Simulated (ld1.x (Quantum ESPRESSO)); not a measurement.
# Pseudopotential generation for Sn: TM, PBEsol

Task: generate the file, and judge it by its errors in other configurations, its logarithmic derivatives, its ghosts and its cutoff.

The numbers are computed with ld1.x (Quantum ESPRESSO) 7.5 (PBEsol, scalar-relativistic, spin-unpolarised reference atom).

## 1. The atom and the settings

Typed settings, in words:

| Property | Result |
| --- | --- |
| element | tin (Sn, Z = 50) |
| type | norm-conserving Troullier–Martins (Kleinman–Bylander form) |
| frozen core | [Kr] 4d10 |
| valence charge | 4 |
| reference configuration | 5s2 5p2 |
| partial waves | 5s (bound): rc 1.65 bohr; 5p (bound): rc 2.60 bohr; 5d channel at -0.2 Ry: rc 2.45 bohr |
| local potential | all-electron potential smoothed inside 1.30 bohr (lloc = -2) |
| core correction | a·sin(br)/r model core inside 1.35 bohr |

The nodes and maxima of the atom's own shells, from an earlier all-electron run, set the scale for the radii.

All-electron outer shells of the reference configuration (PBEsol, scalar-relativistic, ld1.x):

```csv
shell,level (eV),outermost node (bohr),outermost maximum (bohr)
4p,-89.56,0.41,0.79
4d,-25.79,0.39,0.88
5s,-10.59,0.98,2.01
5p,-3.71,1.09,2.55
```

## 2. The generation run

Input file Sn.in:

```
 &input
   title='Sn', zed=50., rel=1, dft='PBESOL', iswitch=3,
   config='[Kr] 4d10 5s2 5p2 5d-2',
   nld=3, rlderiv=2.85, eminld=-3.0, emaxld=5.0, deld=0.02
 /
 &inputp
   pseudotype=2, tm=.true., lloc=-2, rcloc=1.30,
   nlcc=.true., rcore=1.35,
   file_pseudopw='Sn.UPF', file_wfcaegen='ae.wfc', file_wfcncgen='nc.wfc', file_beta='beta', file_chi='chi'
 /
3
5S  1  0   2.00   0.00  1.65  1.65  0.0
5P  2  1   2.00   0.00  2.60  2.60  0.0
5D  3  2  -2.00  -0.20  2.45  2.45  0.0
 &test
   configts(1)='5s2 5p2'
 /
```

Launch:

```
$ ld1.x < Sn.in > Sn.out
```

What the program wrote to Sn.out (without the banner and most projector matrices):

```text
     Program LD1 v.7.5
     --------------------------- All-electron run ----------------------------

     Sn
     scalar relativistic calculation

     atomic number is 50.00
     dft =PBESOL   lsd =0 sic =0 latt =0  beta=0.20 tr2=1.0E-14
     Exchange-correlation= PBESOL
                           (   1   4  10   8   0   0   0)
     mesh =1243 r(mesh) = 100.78374 a.u. xmin = -7.00 dx = 0.01250
     1 Ry =  13.60569312 eV, c = 137.03599908

     n l     nl                  e(Ry)          e(Ha)          e(eV)
     1 0     1S 1( 2.00)     -2131.3869     -1065.6934    -28998.9959
     2 0     2S 1( 2.00)      -321.7812      -160.8906     -4378.0568
     2 1     2P 1( 6.00)      -288.9123      -144.4562     -3930.8524
     3 0     3S 1( 2.00)       -62.0766       -31.0383      -844.5950
     3 1     3P 1( 6.00)       -51.3374       -25.6687      -698.4806
     4 0     4S 1( 2.00)        -9.8300        -4.9150      -133.7441
     4 1     4P 1( 6.00)        -6.5828        -3.2914       -89.5638
     3 2     3D 1(10.00)       -34.7934       -17.3967      -473.3884
     4 2     4D 1(10.00)        -1.8957        -0.9478       -25.7922
     5 0     5S 1( 2.00)        -0.7787        -0.3894       -10.5950
     5 1     5P 1( 2.00)        -0.2726        -0.1363        -3.7085

     final scf error:  4.6E-15 reached in  32 iterations

     Etot =  -12348.908598 Ry,   -6174.454299 Ha, -168015.460795 eV

     Ekin =   12892.427417 Ry,    6446.213708 Ha,  175410.411044 eV
     Encl =  -29868.088921 Ry,  -14934.044460 Ha, -406376.052026 eV
     Eh   =    4950.728466 Ry,    2475.364233 Ha,   67358.092245 eV
     Exc  =    -323.975561 Ry,    -161.987780 Ha,   -4407.912059 eV

     normalization and overlap integrals

     s(1S/1S) =  1.000000  <r> =   0.0291  <r2> =    0.0011  r(max) =   0.0188
     s(2S/2S) =  1.000000  <r> =   0.1256  <r2> =    0.0186  r(max) =   0.1068
     s(2P/2P) =  1.000000  <r> =   0.1096  <r2> =    0.0147  r(max) =   0.0853
     s(3S/3S) =  1.000000  <r> =   0.3396  <r2> =    0.1318  r(max) =   0.3090
     s(3P/3P) =  1.000000  <r> =   0.3379  <r2> =    0.1325  r(max) =   0.3013
     s(4S/4S) =  1.000000  <r> =   0.8185  <r2> =    0.7584  r(max) =   0.7412
     s(4P/4P) =  1.000000  <r> =   0.8860  <r2> =    0.8974  r(max) =   0.7890
     s(3D/3D) =  1.000000  <r> =   0.3147  <r2> =    0.1176  r(max) =   0.2498
     s(4D/4D) =  1.000000  <r> =   1.1000  <r2> =    1.4412  r(max) =   0.8829
     s(5S/5S) =  1.000000  <r> =   2.3928  <r2> =    6.5456  r(max) =   2.0147
     s(5P/5P) =  1.000000  <r> =   3.2290  <r2> =   12.2211  r(max) =   2.5548

     ------------------------ End of All-electron run ------------------------

     --------------------- Generating NC pseudopotential ---------------------

      Generating local potential from pseudized AE potential:
      Matching radius rcloc =   1.3000
      Enforcing V''(0)=0 (lloc=-2)

      Local pseudo, rcloc= 1.301 Estimated cut-off energy=    18.89 Ry

      Computing core charge for nlcc:

       r > 1.35 : true rho core
       r < 1.35 : rho core = a sin(br)/r    a=  12.27  b=   1.93

      Integrated core pseudo-charge :  12.11

      Wfc   5S  rcut= 1.670  Using Troullier-Martins method

      Wfc   5P  rcut= 2.619  Using Troullier-Martins method

      Wfc   5D  rcut= 2.430  Using Troullier-Martins method

     ------------------- End of pseudopotential generation -------------------

     [... the all-electron block is printed once more ...]


     Computing logarithmic derivative in   2.84126
     Computing logarithmic derivative in   2.84126
     Computing the partial wave expansion
     R is outside the sphere for l=    0 j= 0.00
     R is outside the sphere for l=    1 j= 0.00
     R is outside the sphere for l=    2 j= 0.00

     ---------------------- Testing the pseudopotential ----------------------

     Sn
     scalar relativistic calculation

     atomic number is 50.00   valence charge is  4.00
     dft =PBESOL   lsd =0 sic =0 latt =0  beta=0.20 tr2=1.0E-14
     mesh =1243 r(mesh) = 100.78374 xmin = -7.00 dx = 0.01250

     n l     nl             e AE (Ry)        e PS (Ry)    De AE-PS (Ry)
     1 0     5S   1( 2.00)       -0.77871       -0.77871       -0.00000
     2 1     5P   1( 2.00)       -0.27257       -0.27257        0.00000

     eps = 7.8E-15  iter =  3

     Etot =  -12348.908598 Ry,   -6174.454299 Ha, -168015.460795 eV
     Etotps =   -24.180501 Ry,     -12.090250 Ha,    -328.992474 eV

     Ekin =       2.078666 Ry,       1.039333 Ha,      28.281690 eV
     Encl =     -13.996860 Ry,      -6.998430 Ha,    -190.436976 eV
     Ehrt =       5.165519 Ry,       2.582759 Ha,      70.280463 eV
     Ecxc =     -19.754593 Ry,      -9.877297 Ha,    -268.774935 eV
     (Ecc =     -17.270944 Ry,      -8.635472 Ha,    -234.983162 eV)
     Epseu=       2.326767 Ry,       1.163384 Ha,      31.657284 eV

     ---------------------- End of pseudopotential test ----------------------
```

It took 1.4 s on 1 thread of Neoverse-V1, shared host. (Generation and the later configuration tests together.)

All-electron and pseudo partial waves u(r) = r·R(r), from the program's wave files:

```
r (bohr)    5s AE   5s PS    5p AE   5p PS
   0.130  -0.0515  0.0359   0.0038  0.0026
   0.260   0.2281  0.0711   0.1590  0.0106
   0.390  -0.0012  0.1050   0.0070  0.0240
   0.520  -0.2680  0.1373  -0.1730  0.0429
   0.650  -0.3531  0.1692  -0.2538  0.0677
   0.780  -0.2749  0.2033  -0.2353  0.0983
   0.910  -0.1091  0.2437  -0.1538  0.1350
   1.040   0.0824  0.2959  -0.0434  0.1776
   1.170   0.2630  0.3644   0.0734  0.2257
   1.300   0.4159  0.4491   0.1839  0.2780
   1.430   0.5356  0.5411   0.2820  0.3330
   1.560   0.6231  0.6232   0.3654  0.3883
   1.690   0.6820  0.6820   0.4340  0.4413
   1.820   0.7167  0.7167   0.4887  0.4890
   1.950   0.7319  0.7319   0.5309  0.5294
   2.080   0.7317  0.7317   0.5621  0.5609
   2.210   0.7196  0.7196   0.5839  0.5833
   2.340   0.6986  0.6986   0.5975  0.5974
   2.470   0.6711  0.6711   0.6041  0.6041
   2.600   0.6392  0.6392   0.6050  0.6050
   2.730   0.6045  0.6045   0.6010  0.6010
   2.860   0.5682  0.5682   0.5931  0.5931
   2.990   0.5313  0.5313   0.5820  0.5820
   3.120   0.4946  0.4946   0.5683  0.5683
   3.250   0.4586  0.4586   0.5525  0.5525
   3.380   0.4238  0.4238   0.5352  0.5352
```

## 3. Configuration tests

Input file Sn.test.in:

```
 &input
   title='Sn', zed=50., rel=1, dft='PBESOL', iswitch=2,
   config='[Kr] 4d10 5s2 5p2 5d-2'
 /
 &test
   file_pseudo='Sn.UPF', nconf=8,
   configts(1)='5s2 5p2',
   configts(2)='5s2 5p1',
   configts(3)='5s2 5p0',
   configts(4)='5s1 5p0',
   configts(5)='5s1 5p2',
   configts(6)='5s2 5p2.3',
   configts(7)='5s1 5p3',
   configts(8)='5s2 5p1.5'
 /
```

Launch:

```
$ ld1.x < Sn.test.in > Sn.test.out
```

Sn.test.out, the pseudopotential blocks:

```text
     ---------------------- Testing the pseudopotential ----------------------

     Sn
     scalar relativistic calculation

     atomic number is 50.00   valence charge is  4.00
     dft =PBESOL   lsd =0 sic =0 latt =0  beta=0.20 tr2=1.0E-14
     mesh =1243 r(mesh) = 100.78374 xmin = -7.00 dx = 0.01250

     n l     nl             e AE (Ry)        e PS (Ry)    De AE-PS (Ry)
     1 0     5S   1( 2.00)       -0.77871       -0.77871       -0.00000
     2 1     5P   1( 2.00)       -0.27257       -0.27257        0.00000

     eps = 4.5E-15  iter =  3

     Etot =  -12348.908598 Ry,   -6174.454299 Ha, -168015.460794 eV
     Etotps =   -24.180500 Ry,     -12.090250 Ha,    -328.992460 eV

     Ekin =       2.078667 Ry,       1.039333 Ha,      28.281704 eV
     Encl =     -13.996860 Ry,      -6.998430 Ha,    -190.436977 eV
     Ehrt =       5.165519 Ry,       2.582759 Ha,      70.280462 eV
     Ecxc =     -19.754593 Ry,      -9.877297 Ha,    -268.774935 eV
     (Ecc =     -17.270944 Ry,      -8.635472 Ha,    -234.983162 eV)
     Epseu=       2.326768 Ry,       1.163384 Ha,      31.657286 eV

     ---------------------- End of pseudopotential test ----------------------

     ---------------------- Testing the pseudopotential ----------------------

     Sn
     [...]
     n l     nl             e AE (Ry)        e PS (Ry)    De AE-PS (Ry)
     1 0     5S   1( 2.00)       -1.31446       -1.31672        0.00227
     2 1     5P   1( 1.00)       -0.75583       -0.75733        0.00150

     eps = 5.8E-16  iter =  7

     Etot =  -12348.401615 Ry,   -6174.200807 Ha, -168008.562931 eV
     Etotps =   -23.672947 Ry,     -11.836474 Ha,    -322.086855 eV
     dEtot_ae =       0.506984 Ry
     dEtot_ps =       0.507553 Ry,   Delta E=      -0.000569 Ry

     [...]
     ---------------------- End of pseudopotential test ----------------------

     ---------------------- Testing the pseudopotential ----------------------

     Sn
     [...]
     n l     nl             e AE (Ry)        e PS (Ry)    De AE-PS (Ry)
     1 0     5S   1( 2.00)       -1.92269       -1.93499        0.01230  !
     2 1     5P   1( 0.00)       -1.30750       -1.31792        0.01043  !

     eps = 5.2E-15  iter =  5

     Etot =  -12347.374720 Ry,   -6173.687360 Ha, -167994.591314 eV
     Etotps =   -22.640878 Ry,     -11.320439 Ha,    -308.044838 eV
     dEtot_ae =       1.533878 Ry
     dEtot_ps =       1.539622 Ry,   Delta E=      -0.005743 Ry

     [...]
     ---------------------- End of pseudopotential test ----------------------

     ---------------------- Testing the pseudopotential ----------------------

     Sn
     [...]
     n l     nl             e AE (Ry)        e PS (Ry)    De AE-PS (Ry)
     1 0     5S   1( 1.00)       -2.64305       -2.67814        0.03510  !
     2 1     5P   1( 0.00)       -1.96311       -1.99998        0.03687  !

     eps = 4.9E-16  iter =  5

     Etot =  -12345.095215 Ry,   -6172.547608 Ha, -167963.577076 eV
     Etotps =   -20.337989 Ry,     -10.168994 Ha,    -276.712435 eV
     dEtot_ae =       3.813383 Ry
     dEtot_ps =       3.842511 Ry,   Delta E=      -0.029128 Ry

     [...]
     ---------------------- End of pseudopotential test ----------------------

     ---------------------- Testing the pseudopotential ----------------------

     Sn
     [...]
     n l     nl             e AE (Ry)        e PS (Ry)    De AE-PS (Ry)
     1 0     5S   1( 1.00)       -1.37992       -1.38413        0.00421
     2 1     5P   1( 2.00)       -0.80856       -0.81071        0.00215

     eps = 7.7E-16  iter =  7

     Etot =  -12347.836621 Ry,   -6173.918311 Ha, -168000.875800 eV
     Etotps =   -23.106394 Ry,     -11.553197 Ha,    -314.378502 eV
     dEtot_ae =       1.071977 Ry
     dEtot_ps =       1.074106 Ry,   Delta E=      -0.002129 Ry

     [...]
     ---------------------- End of pseudopotential test ----------------------

     ---------------------- Testing the pseudopotential ----------------------

     Sn
     [...]
     n l     nl             e AE (Ry)        e PS (Ry)    De AE-PS (Ry)
     1 0     5S   1( 2.00)       -0.63908       -0.63902       -0.00006
     2 1     5P   1( 2.30)       -0.14707       -0.14707        0.00001

     eps = 3.0E-15  iter =  7

     Etot =  -12348.971244 Ry,   -6174.485622 Ha, -168016.313129 eV
     Etotps =   -24.243161 Ry,     -12.121581 Ha,    -329.845013 eV
     dEtot_ae =      -0.062645 Ry
     dEtot_ps =      -0.062662 Ry,   Delta E=       0.000016 Ry

     [...]
     ---------------------- End of pseudopotential test ----------------------

     ---------------------- Testing the pseudopotential ----------------------

     Sn
     [...]
     n l     nl             e AE (Ry)        e PS (Ry)    De AE-PS (Ry)
     1 0     5S   1( 1.00)       -0.84256       -0.84467        0.00211
     2 1     5P   1( 3.00)       -0.31868       -0.31888        0.00020

     eps = 8.9E-15  iter =  7

     Etot =  -12348.393493 Ry,   -6174.196746 Ha, -168008.452423 eV
     Etotps =   -23.664300 Ry,     -11.832150 Ha,    -321.969201 eV
     dEtot_ae =       0.515106 Ry
     dEtot_ps =       0.516200 Ry,   Delta E=      -0.001094 Ry

     [...]
     ---------------------- End of pseudopotential test ----------------------

     ---------------------- Testing the pseudopotential ----------------------

     Sn
     [...]
     n l     nl             e AE (Ry)        e PS (Ry)    De AE-PS (Ry)
     1 0     5S   1( 2.00)       -1.03521       -1.03580        0.00059
     2 1     5P   1( 1.50)       -0.50357       -0.50387        0.00031

     eps = 2.7E-15  iter =  7

     Etot =  -12348.715617 Ry,   -6174.357808 Ha, -168012.835147 eV
     Etotps =   -23.987420 Ry,     -11.993710 Ha,    -326.365469 eV
     dEtot_ae =       0.192982 Ry
     dEtot_ps =       0.193080 Ry,   Delta E=      -0.000099 Ry

     [...]
     ---------------------- End of pseudopotential test ----------------------
```

The tests as a table, with energies relative to 5s2 5p2.

| valence configuration | charge | ΔE all-electron (eV) | error AE − PS (meV) |
| --- | --- | --- | --- |
| 5s2 5p1 | +1 | 6.898 | -7.7 |
| 5s2 5p0 | +2 | 20.869 | -78 |
| 5s1 5p0 | +3 | 51.884 | -396 |
| 5s1 5p2 | +1 | 14.585 | -29 |
| 5s2 5p2.3 | -0.3 | -0.852 | +0.2 |
| 5s1 5p3 | 0 | 7.008 | -15 |
| 5s2 5p1.5 | +0.5 | 2.626 | -1.3 |

## 4. Does it scatter like the atom?

Taken from the files of the generation run. The phase is arctan(r·u′/u) with u = r·R, unwrapped, with energies in Ry. A pole is an energy at which the radial function vanishes at the test radius. The pseudo phase is shifted by a multiple of π to meet the all-electron one at the reference energy. Levels narrower than the energy grid can be missing from the poles. The last column is the largest difference on the grid between −1 and +1 Ry.

```tsv
channel	radius (bohr)	reference (Ry)	poles AE	poles PS	energies with phases within 0.05 rad (Ry)	largest difference near zero (rad)
s	2.84	-0.78	0.15	-2.67, 0.16	-2.6 to 2.8	0.004
p	2.84	-0.27	1.26	0.95, 2.06	below 0.9	0.041
d	2.84	-0.20	-1.86, 3.27	0.86	-1.6 to 0.2	1.746
```

Phases (rad) along the scan:

```
E (Ry)    d AE    d PS    s AE    s PS
 -3.00   1.360  -1.768   1.314   4.449
 -2.52   1.330  -1.784   1.269   1.287
 -2.04   1.183  -1.804   1.188   1.194
 -1.56  -1.781  -1.829   0.991   0.997
 -1.08  -1.847  -1.865   0.089   0.093
 -0.60  -1.913  -1.919  -1.218  -1.218
 -0.12  -2.021  -2.022  -1.500  -1.498
  0.36  -2.252  -2.386  -1.612  -1.609
  0.84  -2.929  -4.675  -1.686  -1.682
  1.32  -3.988  -5.118  -1.756  -1.750
  1.80  -4.402  -5.535  -1.844  -1.835
  2.28  -4.564  -6.383  -1.993  -1.975
  2.76  -4.651  -7.135  -2.350  -2.307
  3.24  -4.709  -7.446  -3.359  -3.295
  3.72  -4.757  -7.591  -4.149  -4.142
  4.20  -4.802  -7.673  -4.409  -4.415
  4.68  -4.854  -7.726  -4.525  -4.533
```

## 5. Plane-wave convergence, by spherical Bessel functions

This step uses the generator's waves and projectors in a separate script. Basis: spherical Bessel functions vanishing at 20 bohr, q² up to the cutoff; potential fixed at the reference.

All-electron valence levels (Ry): 5s -0.7787, 5p -0.2726. The lowest levels of each channel (Ry) by cutoff; the last column sums, over occupied levels, occupation times the distance from the level at 400 Ry. A positive value is a state of the box, at any cutoff.

```
cutoff (Ry)     s #1     s #2     p #1    d #1    f #1  Σ f·Δε (mRy)
          8  -0.7625  -0.0263  -0.2694  0.0508  0.1056          38.8
         12  -0.8363  -0.2722  -0.2720  0.0507  0.1056         116.4
         18  -1.9301  -0.7572  -0.2724  0.0505  0.1056          43.3
         25  -2.4879  -0.7732  -0.2725  0.0500  0.1056          11.1
         30  -2.6283  -0.7759  -0.2726  0.0497  0.1056           5.7
         40  -2.6623  -0.7764  -0.2726  0.0493  0.1056           4.6
         50  -2.6671  -0.7779  -0.2726  0.0492  0.1056           1.7
         60  -2.6711  -0.7783  -0.2726  0.0492  0.1056           0.8
         80  -2.6718  -0.7784  -0.2726  0.0492  0.1056           0.5
        400  -2.6723  -0.7787  -0.2726  0.0492  0.1056           0.0
```

The sum stays within 10 mRy from 30 Ry and within 1 mRy from 60 Ry. The sum leaves out empty levels, which can need more. Ghost test: ghost state, bound below the all-electron valence or empty levels of the same l: s at -36.4 eV.

## 6. Results

| quantity | value |
| --- | --- |
| cutoffs for 10 and 1 mRy, occupied levels | 30 Ry and 60 Ry |
| bound ghosts | s at -36.36 eV |
| largest test error (AE − PS) | -396 meV, for 5s1 5p0 |
| largest phase difference near zero energy, channels read | 1.746 rad |

In words: It has a bound ghost (s), which would be filled ahead of the true valence states and rules the file out. The worst test, 5s1 5p0, is off by 396 meV on 51.9 eV; by total energies transferability rates as poor. By its cutoff, 30 Ry for the looser tolerance, it is soft. The slowest level is 5s: taken alone it needs 50 Ry to come within 1 mRy, against 12 Ry for 5p. Near zero energy the largest phase difference is 1.75 rad, in the d channel. The pseudo curves have a pole that the atom lacks: s at -2.67 Ry. These are tests on the free atom; a crystal test is still owed.
